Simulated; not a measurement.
# S: a trial structure relaxed, part 2 of 2

The task: take a trial cell of S to zero force and stress.

DFT PBE, scalar-relativistic, plane waves, PAW.

## 4. Relaxation on the finer mesh

The end of the coarse run is made exact in the group found at a tolerance of 0.06 Å and reduced to its primitive cell.

File input.yaml:

```yaml
crystal:
  lattice:
    - [3.215527719, 0.0, 0.0]
    - [-1.6077638595, 2.7847286912, 0.0]
    - [0.0, 0.0, 6.5289617073]
  atoms:
    - { symbol: S, position: [0.0, 0.0, 0.8550098261] }
    - { symbol: S, position: [0.0, 0.0, 0.1449901739] }
basis:
  ecutwfc: 420
kpoints:
  mp_grid: { grid: [18, 18, 10] }
hamiltonian:
  xc: pbe
scf:
  occupations: { method: gaussian, width: 0.1 }
output:
  forces: true
  stress: true
  eigenvalues: true
relax:
  adjacent_minimum: "off"
  f_tol: 0.01
  max_steps: 80
  cell: { stress_tol: 0.05 }
```

Command:

```sh
$ dft run input.yaml --threads 1 --pin off --max-ram 2560MiB --backend cpu --events-out ev --progress --plain --runs-dir out
```

What it wrote:

```text
Warning: RAYON_NUM_THREADS=1 ignored (pool sized by the plan → 1); use --threads N
Engine: dft, aarch64-unknown-linux-gnu
Pseudopotentials: kind: paw
Pseudopotential: S, paw, valence charge 6, recommended cutoff 420 eV (normal), S.paw
Functional definition: PBE
  parameter kappa = 0.804
  parameter beta = 0.06672455060314922
  exchange = pbe_x(kappa = kappa, mu = beta*pi^2/3)
  correlation = pbe_c(beta = beta)
Crystal: 2 atoms, lattice volume = 58.463 Å³
Basis set: ecut = 420 eV, 1125 PW (Γ), exchange–correlation on 48×48×90 points (8 copies of the dense FFT grid, shifted against one another)
Bands: 10, of which v1, the nominal top of the filled ones, is band 6 counted from 1 (5 counted from 0)
Symmetry: 24 space group operations
Space group: P6/mmm (ITA 191), of the structure as read, at distance tolerance 3.9e-5 Å
k-points: 222 of 3240
Non-local potential: S, projectors of the file, l = 0: 2, l = 1: 2, l = 2: 2
PAW form: soft (Blöchl's): semilocal exchange-correlation on the pseudo side does not see the compensation charge
PAW one-centre angular grid: S, 110 points (default); XC on 64 Gauss nodes
Initial density: superposition of atomic densities (neutral atoms: chi_scale 0, normalization atom), corrected by the library's trained network
Initial wavefunctions: pseudopotential atomic-orbital guess
Functional: x = pbe(κ = 0.804, μ = 0.2195149727645171), c = pbe(β = 0.06672455060314922)
SCF iter   1: F=—  HF=-1803.715234 eV  |F-HF|=—  |Δ(HF+E_count)|=         —  Δρ=3.88e-3  dr2=1.63e-2  ethr=1.77e-3  ⟨swp⟩=5.3  Hψ=16430  notcnv=0
preconditioner: auto → LDOS  [metal: Δε(μ)=0.013 eV  Ē_g=11.297 eV  σ=0.100 eV  W_gap=0.07  n_scr=4 (ndim 8)  ℏωp=16.8 eV  f_vac=0.200  D(μ)=0.75/eV (n_scr^D=2)  β→1.0]
SCF iter   2: F=—  HF=-1803.712999 eV  |F-HF|=—  |Δ(HF+E_count)|=   2.23e-3  Δρ=3.44e-3  dr2=1.56e-2  ethr=1.36e-4  ⟨swp⟩=2.1  Hψ=5654  notcnv=0  defer=36
SCF iter   3: F=—  HF=-1803.708275 eV  |F-HF|=—  |Δ(HF+E_count)|=   4.72e-3  Δρ=5.83e-4  dr2=3.60e-4  ethr=1.30e-4  ⟨swp⟩=2.1  Hψ=2994  notcnv=0  defer=36
SCF iter   4: F=—  HF=-1803.708209 eV  |F-HF|=—  |Δ(HF+E_count)|=   6.57e-5  Δρ=1.41e-4  dr2=7.41e-6  ethr=3.00e-6  ⟨swp⟩=2.1  Hψ=3118  notcnv=0  defer=36
SCF iter   5: F=—  HF=-1803.708204 eV  |F-HF|=—  |Δ(HF+E_count)|=   5.58e-6  Δρ=2.11e-5  dr2=3.01e-7  ethr=6.17e-8  ⟨swp⟩=2.1  Hψ=3448  notcnv=0  defer=34
SCF iter   6: F=-1803.708204 eV  HF=-1803.708204 eV  |F-HF|=5.39e-9  |Δ(HF+E_count)|=   7.35e-9  Δρ=3.80e-6  dr2=1.23e-8  ethr=8.33e-10  ⟨swp⟩=7.3  Hψ=12081  notcnv=0
SCF 1 converged in 6 iterations: F = -1803.708204 eV  dr2 = 1.23e-8
relax step   1: F+E_penalty+E_count = -1803.70820378 eV  Δ(F+E_penalty+E_count) = +0.000e0 eV  max|allowed force component| = 1.400e-3 eV/Å  Δτ_max = 0.0000 Å  P = -0.228 GPa  Ω = 58.463 Å³  (6 SCF iters, dr2 threshold 1.00e-7 eV, accepted)
Crystal: 2 atoms, lattice volume = 57.633 Å³
Initial density: handed on by an earlier stage of this run
Initial wavefunctions: those handed on with the density
iter 1 solved again at ethr=1.76e-6 eV; its pass at ethr=3.10e-3 eV (dr2=2.11e-4 eV) is discarded
SCF iter   1: F=—  HF=-1803.708678 eV  |F-HF|=—  |Δ(HF+E_count)|=         —  Δρ=2.86e-4  dr2=1.29e-4  ethr=1.76e-6  ⟨swp⟩=2.7  Hψ=17595  notcnv=0
preconditioner: auto → LDOS  [metal: Δε(μ)=0.013 eV  Ē_g=11.308 eV  σ=0.100 eV  W_gap=0.08  n_scr=4 (ndim 8)  ℏωp=16.9 eV  f_vac=0.201  D(μ)=0.75/eV (n_scr^D=2)  β→1.0]
SCF iter   2: F=—  HF=-1803.708673 eV  |F-HF|=—  |Δ(HF+E_count)|=   5.56e-6  Δρ=3.07e-4  dr2=1.30e-4  ethr=1.08e-6  ⟨swp⟩=2.3  Hψ=3297  notcnv=0
SCF iter   3: F=—  HF=-1803.708635 eV  |F-HF|=—  |Δ(HF+E_count)|=   3.76e-5  Δρ=7.57e-5  dr2=6.89e-6  ethr=1.08e-6  ⟨swp⟩=2.1  Hψ=3052  notcnv=0
SCF iter   4: F=-1803.708633 eV  HF=-1803.708633 eV  |F-HF|=7.58e-8  |Δ(HF+E_count)|=   2.06e-6  Δρ=9.23e-6  dr2=1.03e-7  ethr=1.67e-9  ⟨swp⟩=4.6  Hψ=12348  notcnv=0
SCF 2 converged in 4 iterations: F = -1803.708633 eV  dr2 = 1.03e-7
relax step   2: F+E_penalty+E_count = -1803.70863276 eV  Δ(F+E_penalty+E_count) = -4.290e-4 eV  max|allowed force component| = 2.173e-2 eV/Å  Δτ_max = 0.0016 Å  P = +0.039 GPa  Ω = 57.633 Å³  energy of the carried Pulay correction = +1.980e-5 eV  (4 SCF iters, dr2 threshold 2.00e-7 eV, accepted)
Crystal: 2 atoms, lattice volume = 57.788 Å³
iter 1 solved again at ethr=1.27e-7 eV; its pass at ethr=3.10e-3 eV (dr2=1.53e-5 eV) is discarded
SCF iter   1: F=—  HF=-1803.708788 eV  |F-HF|=—  |Δ(HF+E_count)|=         —  Δρ=1.05e-4  dr2=8.81e-6  ethr=1.27e-7  ⟨swp⟩=3.3  Hψ=17831  notcnv=0
preconditioner: auto → LDOS  [metal: Δε(μ)=0.014 eV  Ē_g=11.298 eV  σ=0.100 eV  W_gap=0.08  n_scr=4 (ndim 8)  ℏωp=16.9 eV  f_vac=0.201  D(μ)=0.75/eV (n_scr^D=2)  β→1.0]
SCF iter   2: F=—  HF=-1803.708775 eV  |F-HF|=—  |Δ(HF+E_count)|=   1.28e-5  Δρ=7.53e-5  dr2=7.50e-6  ethr=7.34e-8  ⟨swp⟩=2.1  Hψ=3176  notcnv=0
SCF iter   3: F=—  HF=-1803.708773 eV  |F-HF|=—  |Δ(HF+E_count)|=   2.14e-6  Δρ=1.62e-5  dr2=3.12e-7  ethr=6.25e-8  ⟨swp⟩=2.0  Hψ=2964  notcnv=0
SCF iter   4: F=-1803.708773 eV  HF=-1803.708773 eV  |F-HF|=1.26e-9  |Δ(HF+E_count)|=   3.10e-8  Δρ=2.45e-6  dr2=4.85e-9  ethr=7.12e-10  ⟨swp⟩=6.1  Hψ=11340  notcnv=0
SCF 3 converged in 4 iterations: F = -1803.708773 eV  dr2 = 4.85e-9
relax step   3: F+E_penalty+E_count = -1803.70877285 eV  Δ(F+E_penalty+E_count) = -1.401e-4 eV  max|allowed force component| = 7.091e-3 eV/Å  Δτ_max = 0.0010 Å  P = -0.032 GPa  Ω = 57.788 Å³  energy of the carried Pulay correction = +1.655e-5 eV  (4 SCF iters, dr2 threshold 8.54e-8 eV, accepted)
[... from here on, the SCF cycles and remarks between the steps are left out ...]
relax step   4: F+E_penalty+E_count = -1803.70883262 eV  Δ(F+E_penalty+E_count) = -5.977e-5 eV  max|allowed force component| = 1.337e-4 eV/Å  Δτ_max = 0.0021 Å  P = -0.037 GPa  Ω = 57.695 Å³  energy of the carried Pulay correction = +1.945e-5 eV  (4 SCF iters, dr2 threshold 2.87e-8 eV, accepted)
relax step   5: F+E_penalty+E_count = -1803.70922043 eV  Δ(F+E_penalty+E_count) = -3.878e-4 eV  max|allowed force component| = 1.084e-1 eV/Å  Δτ_max = 0.0257 Å  P = +0.053 GPa  Ω = 56.297 Å³  energy of the carried Pulay correction = +6.129e-5 eV  (5 SCF iters, dr2 threshold 1.18e-8 eV, accepted)
relax step   6: F+E_penalty+E_count = -1803.70945107 eV  Δ(F+E_penalty+E_count) = -2.306e-4 eV  max|allowed force component| = 7.617e-2 eV/Å  Δτ_max = 0.0041 Å  P = +0.024 GPa  Ω = 56.031 Å³  energy of the carried Pulay correction = +6.879e-5 eV  (3 SCF iters, dr2 threshold 2.00e-7 eV, accepted)
relax step   7: F+E_penalty+E_count = -1803.70988273 eV  Δ(F+E_penalty+E_count) = -4.317e-4 eV  max|allowed force component| = 1.501e-1 eV/Å  Δτ_max = 0.0450 Å  P = +0.264 GPa  Ω = 53.318 Å³  energy of the carried Pulay correction = +1.491e-4 eV  (5 SCF iters, dr2 threshold 2.00e-7 eV, accepted)
relax step   8: F+E_penalty+E_count = -1803.71005283 eV  Δ(F+E_penalty+E_count) = -1.701e-4 eV  max|allowed force component| = 4.938e-2 eV/Å  Δτ_max = 0.0142 Å  P = -0.036 GPa  Ω = 54.119 Å³  energy of the carried Pulay correction = +1.241e-4 eV  (4 SCF iters, dr2 threshold 2.00e-7 eV, accepted)
relax step   9: F+E_penalty+E_count = -1803.71020381 eV  Δ(F+E_penalty+E_count) = -1.510e-4 eV  max|allowed force component| = 8.026e-4 eV/Å  Δτ_max = 0.0079 Å  P = -0.005 GPa  Ω = 53.784 Å³  energy of the carried Pulay correction = +1.349e-4 eV  (4 SCF iters, dr2 threshold 2.00e-7 eV, accepted)
relax step  10: F+E_penalty+E_count = -1803.71023485 eV  Δ(F+E_penalty+E_count) = -3.104e-5 eV  max|allowed force component| = 1.304e-2 eV/Å  Δτ_max = 0.0075 Å  P = +0.022 GPa  Ω = 53.375 Å³  energy of the carried Pulay correction = +1.474e-4 eV  (7 SCF iters, accepted)
relax step  11: F+E_penalty+E_count = -1803.71023741 eV  Δ(F+E_penalty+E_count) = -2.565e-6 eV  max|allowed force component| = 2.374e-3 eV/Å  Δτ_max = 0.0002 Å  P = +0.002 GPa  Ω = 53.377 Å³  energy of the carried Pulay correction = +1.473e-4 eV  (3 SCF iters, dr2 threshold 1.34e-8 eV, accepted)
Initial wavefunctions: pseudopotential atomic-orbital guess (no wavefunctions were taken with the density)
iter 1 solved again at ethr=1.30e-6 eV; its pass at ethr=3.10e-3 eV (dr2=1.56e-4 eV) is discarded
SCF iter   1: F=—  HF=-1803.710090 eV  |F-HF|=—  |Δ(HF+E_count)|=         —  Δρ=3.37e-5  dr2=7.73e-8  ethr=1.30e-6  ⟨swp⟩=3.0  Hψ=22141  notcnv=0
eigensolver tolerance schedule: the retry pair's looser diagonalisation over-reported the residual by 2017.95 of it (diagonalisation noise at 5.52 of the residual, at the tolerance the schedule requests for it); recorded, not acted on — ethr = c·dr2/N_el stays at c = 1.0e-1
preconditioner: auto → LDOS  [metal: Δε(μ)=0.015 eV  Ē_g=11.394 eV  σ=0.100 eV  W_gap=0.09  n_scr=4 (ndim 8)  ℏωp=17.6 eV  f_vac=0.132  D(μ)=0.73/eV (n_scr^D=2)  β→1.0]
SCF iter   2: F=—  HF=-1803.710123 eV  |F-HF|=—  |Δ(HF+E_count)|=   3.31e-5  Δρ=7.19e-6  dr2=6.52e-8  ethr=6.44e-10  ⟨swp⟩=2.5  Hψ=3834  notcnv=0
SCF iter   3: F=—  HF=-1803.710123 eV  |F-HF|=—  |Δ(HF+E_count)|=   1.42e-8  Δρ=3.36e-6  dr2=5.85e-9  ethr=5.43e-10  ⟨swp⟩=2.1  Hψ=3051  notcnv=0
SCF iter   4: F=—  HF=-1803.710123 eV  |F-HF|=—  |Δ(HF+E_count)|=   1.31e-9  Δρ=6.22e-7  dr2=1.76e-10  ethr=4.87e-11  ⟨swp⟩=2.4  Hψ=3247  notcnv=0
SCF iter   5: F=-1803.710123 eV  HF=-1803.710123 eV  |F-HF|=9.09e-13  |Δ(HF+E_count)|=  8.64e-11  Δρ=6.85e-8  dr2=2.47e-12  ethr=1.00e-12  ⟨swp⟩=4.6  Hψ=10481  notcnv=0
SCF 12 converged in 5 iterations: F = -1803.710123 eV  dr2 = 2.47e-12
relax step  12: F+E_penalty+E_count = -1803.71012290 eV  Δ(F+E_penalty+E_count) = +1.145e-4 eV  max|allowed force component| = 2.493e-3 eV/Å  Δτ_max = 0.0000 Å  P = +0.002 GPa  Ω = 53.377 Å³  stress off target by 1.27e-2 GPa  SCF on the basis re-selected at this cell (its energy is not comparable with the rows above)  (5 SCF iters)
basis re-selected at this cell: Δ(F+E_penalty+E_count) = +1.145e-4 eV, ΔP = -0.000 GPa vs the last step (what re-selecting the basis moved, of the pressure what is left beyond the Pulay correction that the steps carried, after the strain that the cell walked since its last selection, with what the two solves' SCF thresholds leave and, on support functions, any second-order correction that the steps lacked; it is no measure of the basis error at this ecutwfc). This SCF's stress stands 1.27e-2 GPa from its target on what of the cell is left free (relax.cell.stress_tol is 5.00e-2 GPa) and its largest allowed force component is 2.49e-3 eV/Å (relax.f_tol is 1.00e-2 eV/Å): within both
SCF converged after 5 iterations
Free energy (F): -1803.710123 eV
Harris-Foulkes:  -1803.710123 eV  (|F-HF|=9.09e-13)
Internal energy: -1803.706473 eV  (E = F + TS)
E sigma→0 (E₀):  -1803.708298 eV
Entropy (-TS):   -0.003650 eV (-1.825 meV/atom)
Fermi energy:    3.381907 eV
--- Per-component energies (eV) ---
  E_band       = -39.935255
  E_kinetic    = 209.785589
  E_local      = -414.745723  (includes V_loc(G=0)·N_el)
  E_nonlocal   = 58.110570
  E_hartree    = 144.239545
  E_xc         = -191.796781
  E_vxc        = -171.592218  (∫ρ·V_xc dr)
  E_paw        = -1200.530713  (= ΣΔE_a)
  E_vpaw       = -9.972587  (= ΣTr[D̂ρ^β])
  E_aug_tail   = 0.000003  (compensation charges beyond the density's cutoff)
  E_ewald      = -408.768963
  E_smearing   = -0.003650  (= −TS)
  E_closure    = -0.000000  (closes the sum)
  Σ components = -1803.710123   (vs F -1803.710123, Δ=0.00e0)
--- Forces (eV/Å), atoms counted from 1 ---
  atom   1  S      0.00000000    -0.00000000    -0.00249267
  atom   2  S      0.00000000    -0.00000000     0.00249267
  max |Σ_I F_I| component: 5.78e-19 eV/Å
--- Stress (GPa, compression-positive) ---
       -0.003167       0.000000       0.000000
       -0.000000      -0.003167       0.000000
        0.000000       0.000000       0.012712
  P = ⅓ Tr σ = 0.0021 GPa (0.021 kbar)
--- Band table (eV; the first three rows and the last of 222) ---
  k-point 0: bands = ["-13.3663", "-7.9848", "-2.5531", "1.9385", "1.9385", "5.4839", "5.4839", "7.3774", "8.3934", "9.9188"]
  k-point 1: bands = ["-13.3648", "-7.9984", "-2.5083", "1.9395", "1.9395", "5.4801", "5.4801", "6.9141", "8.7075", "10.1171"]
  k-point 2: bands = ["-13.3610", "-8.0332", "-2.3886", "1.9422", "1.9422", "5.4701", "5.4701", "6.1975", "8.9899", "10.6730"]
  k-point 221: bands = ["-12.0785", "-6.4086", "-1.7052", "-1.7052", "-0.8241", "1.8402", "1.8402", "7.5400", "11.4972", "11.4972"]
--- Relaxed structure (11 steps of the walk, 11 accepted, 1 SCFs on fresh bases) ---
  F+E_penalty+E_count = -1803.71012290 eV   max|allowed force component| = 2.493e-3 eV/Å   (the final SCF, on the basis selected at the relaxed cell)
  cell:  # Å, volume = 53.3770 Å³
    - [3.201473837118223, 8.51004222743241e-34, 0.0]
    - [-1.6007369185591116, 2.772557672495625, 0.0]
    - [0.0, 0.0, 6.0134539906143365]
  atoms:
    - { symbol: S, position: [0.0, 0.0, 0.842633919489337] }
    - { symbol: S, position: [0.0, 0.0, 0.15736608051066275] }
```

Run time: 79 s. Hardware: 1 thread of Arm Neoverse V2, shared host; peak memory 0.42 GiB.

Step by step:

```csv
step,energy from step 1 (eV/cell),largest force component (eV/Å),pressure (GPa),volume (Å³)
1,0.0000,0.0014,-0.23,58.46
2,-0.0004,0.0217,0.04,57.63
3,-0.0006,0.0071,-0.03,57.79
4,-0.0006,0.0001,-0.04,57.70
5,-0.0010,0.1084,0.05,56.30
6,-0.0012,0.0762,0.02,56.03
7,-0.0017,0.1501,0.26,53.32
8,-0.0018,0.0494,-0.04,54.12
9,-0.0020,0.0008,-0.01,53.78
10,-0.0020,0.0130,0.02,53.37
11,-0.0020,0.0024,0.00,53.38
12,-0.0019,0.0025,0.00,53.38
```

Step 1 is the start. Step 12 repeats the geometry before it on a plane-wave basis chosen anew for that cell, so its energy need not be comparable with the rows above.

|  | before | after | change |
| --- | --- | --- | --- |
| a (Å) | 3.216 | 3.201 | -0.4 % |
| b (Å) | 3.216 | 3.201 | -0.4 % |
| c (Å) | 6.529 | 6.013 | -7.9 % |
| volume (Å³/atom) | 29.23 | 26.69 | -8.7 % |
| shortest distance (Å) | 1.893 | 1.893 | 0.0 % |
| space group (0.01 Å) | P6/mmm | P6/mmm | same |

Forces and stress were held to the start's 24 operations: a distortion of lower symmetry was not tested.

## 5. Relaxation repeated from the relaxed cell

File input.yaml:

```yaml
crystal:
  lattice:
    - [3.2014738371, 0.0, 0.0]
    - [-1.6007369186, 2.7725576725, 0.0]
    - [0.0, 0.0, 6.0134539906]
  atoms:
    - { symbol: S, position: [0.0, 0.0, 0.8426339195] }
    - { symbol: S, position: [0.0, 0.0, 0.1573660805] }
basis:
  ecutwfc: 420
kpoints:
  mp_grid: { grid: [18, 18, 10] }
hamiltonian:
  xc: pbe
scf:
  occupations: { method: gaussian, width: 0.1 }
output:
  forces: true
  stress: true
  eigenvalues: true
  write_density: true
  write_potential: true
  elf: true
  volumetric_format: npy
relax:
  adjacent_minimum: "off"
  f_tol: 0.01
  max_steps: 80
  cell: { stress_tol: 0.05 }
```

Command:

```sh
$ dft run input.yaml --threads 1 --pin off --max-ram 2560MiB --backend cpu --events-out ev --progress --plain --runs-dir out
```

What it wrote (excerpt; [...] marks lines left out):

```text
Warning: RAYON_NUM_THREADS=1 ignored (pool sized by the plan → 1); use --threads N
[...]
Pseudopotentials: kind: paw
Pseudopotential: S, paw, valence charge 6, recommended cutoff 420 eV (normal), S.paw
Functional definition: PBE
[...]
Crystal: 2 atoms, lattice volume = 53.377 Å³
Basis set: ecut = 420 eV, 1077 PW (Γ), exchange–correlation on 48×48×90 points (8 copies of the dense FFT grid, shifted against one another)
Bands: 10, of which v1, the nominal top of the filled ones, is band 6 counted from 1 (5 counted from 0)
Symmetry: 24 space group operations
Space group: P6/mmm (ITA 191), of the structure as read, at distance tolerance 3.8e-5 Å
k-points: 222 of 3240
[...]
SCF iter   1: F=—  HF=-1803.716981 eV  |F-HF|=—  |Δ(HF+E_count)|=         —  Δρ=4.11e-3  dr2=1.59e-2  ethr=1.77e-3  ⟨swp⟩=5.2  Hψ=16340  notcnv=0
[...]
--- Forces (eV/Å), atoms counted from 1 ---
  atom   1  S      0.00000000     0.00000000    -0.00249173
  atom   2  S      0.00000000     0.00000000     0.00249173
[...]
--- Stress (GPa, compression-positive) ---
       -0.003167       0.000000       0.000000
        0.000000      -0.003167       0.000000
        0.000000       0.000000       0.012703
  P = ⅓ Tr σ = 0.0021 GPa (0.021 kbar)
--- Band table (eV; the first three rows and the last of 222) ---
  k-point 0: bands = ["-13.3663", "-7.9848", "-2.5531", "1.9385", "1.9385", "5.4839", "5.4839", "7.3774", "8.3934", "9.9188"]
[...]
--- Relaxed structure (1 steps of the walk, 1 accepted, 1 SCFs on fresh bases) ---
  F+E_penalty+E_count = -1803.71012290 eV   max|allowed force component| = 2.492e-3 eV/Å   (the final SCF, on the basis selected at the relaxed cell)
  cell:  # Å, volume = 53.3770 Å³
    - [3.2014738371116374, 2.886752070771544e-11, 0.0]
    - [-1.6007369185808187, 2.772557672475488, 0.0]
    - [0.0, 0.0, 6.0134539906]
  atoms:
    - { symbol: S, position: [0.0, 0.0, 0.8426339195] }
    - { symbol: S, position: [0.0, 0.0, 0.1573660805] }
```

It took 14 s on 1 thread of Arm Neoverse V2, shared host; peak memory 0.41 GiB.

The steps of the relaxation:

| step | E - E(step 1) (eV/cell) | largest force component (eV/Å) | pressure (GPa) | volume (Å³) |
| --- | --- | --- | --- | --- |
| 1 | 0.0000 | 0.0027 | 0.00 | 53.38 |
| 2 | 0.0000 | 0.0025 | 0.00 | 53.38 |

Step 1 is the start. Step 2 repeats the geometry before it on a plane-wave basis chosen anew for that cell, so its energy need not be comparable with the rows above.

|  | before | after | change |
| --- | --- | --- | --- |
| a (Å) | 3.201 | 3.201 | 0.0 % |
| b (Å) | 3.201 | 3.201 | 0.0 % |
| c (Å) | 6.013 | 6.013 | 0.0 % |
| volume (Å³/atom) | 26.69 | 26.69 | 0.0 % |
| shortest distance (Å) | 1.893 | 1.893 | 0.0 % |
| space group (0.01 Å) | P6/mmm | P6/mmm | same |

Forces and stress were held to the start's 24 operations: a distortion of lower symmetry was not tested.

Density in a lattice plane of the grid's cell (edges 3.20 and 6.01 Å, at 0.000 of the third edge), which holds S.

Ten even steps from '0' (0.00 e/Å³) to '9' (1.33 e/Å³):
```
996310001369
577521012577
048621012684
468521012586
776310001367
443100000134
111000000011
000000000000
000000000000
000000000000
000000000000
000000000000
111000000011
443100000134
776310001367
468521012586
048621012684
577521012577
996310001369
985310001358
```
Columns run along the first of these edges and rows up along the second, over one cell in 12 and 20 even steps from the bottom left corner. Atoms in the plane (fractional): S at (0.00, 0.84), S at (0.00, 0.16).

ELF in the same plane.

Values, 12 rows by 6 columns:
```
0.37 0.71 0.58 0.09 0.58 0.71
0.03 0.75 0.78 0.16 0.78 0.75
0.73 0.90 0.74 0.13 0.74 0.90
0.81 0.77 0.42 0.06 0.42 0.77
0.28 0.21 0.06 0.01 0.06 0.21
0.01 0.01 0.00 0.00 0.00 0.01
0.28 0.21 0.06 0.01 0.06 0.21
0.81 0.77 0.42 0.06 0.42 0.77
0.73 0.90 0.74 0.13 0.74 0.90
0.03 0.75 0.78 0.16 0.78 0.75
0.37 0.71 0.58 0.09 0.58 0.71
0.81 0.73 0.36 0.04 0.36 0.73
```
Columns run along the first of these edges and rows up along the second, over one cell in 6 and 12 even steps from the bottom left corner. Atoms in the plane (fractional): S at (0.00, 0.84), S at (0.00, 0.16).

Both are smooth fields of the valence electrons: close to the nuclei they are not physical.

Maxima of ELF outside the ion cores: 0.91 beside S, off the lines to its neighbours, 0.8 Å from S; 0.81 on the S–S line, 0.9 Å from S.

## 6. Summary of results

This closing draws on all 2 parts. Changes of volume or cell count from the first structure of part 1.

```
                              quantity                                                                       value
symmetry at the end (tolerance 0.05 Å)                                                space group P6/mmm (No. 191)
                     conventional cell  a = 3.201 Å, b = 3.201 Å, c = 6.013 Å, α = 90.00°, β = 90.00°, γ = 120.00°
                                volume                                                               26.69 Å³/atom
        energy over the standard state                                                               +0.21 eV/atom
                       gap on the mesh                                                                none (metal)
```

What this shows: The space group P6/mmm (No. 191) is kept, and the volume per atom shrinks by 0.6 % from the first guess. It lies above the element's standard state, so it is metastable at best. No finished test with a distortion of lower symmetry is shown, so the end may be a saddle point. The final runs have no spin polarisation, so no magnetic state was tried and one may lie lower.
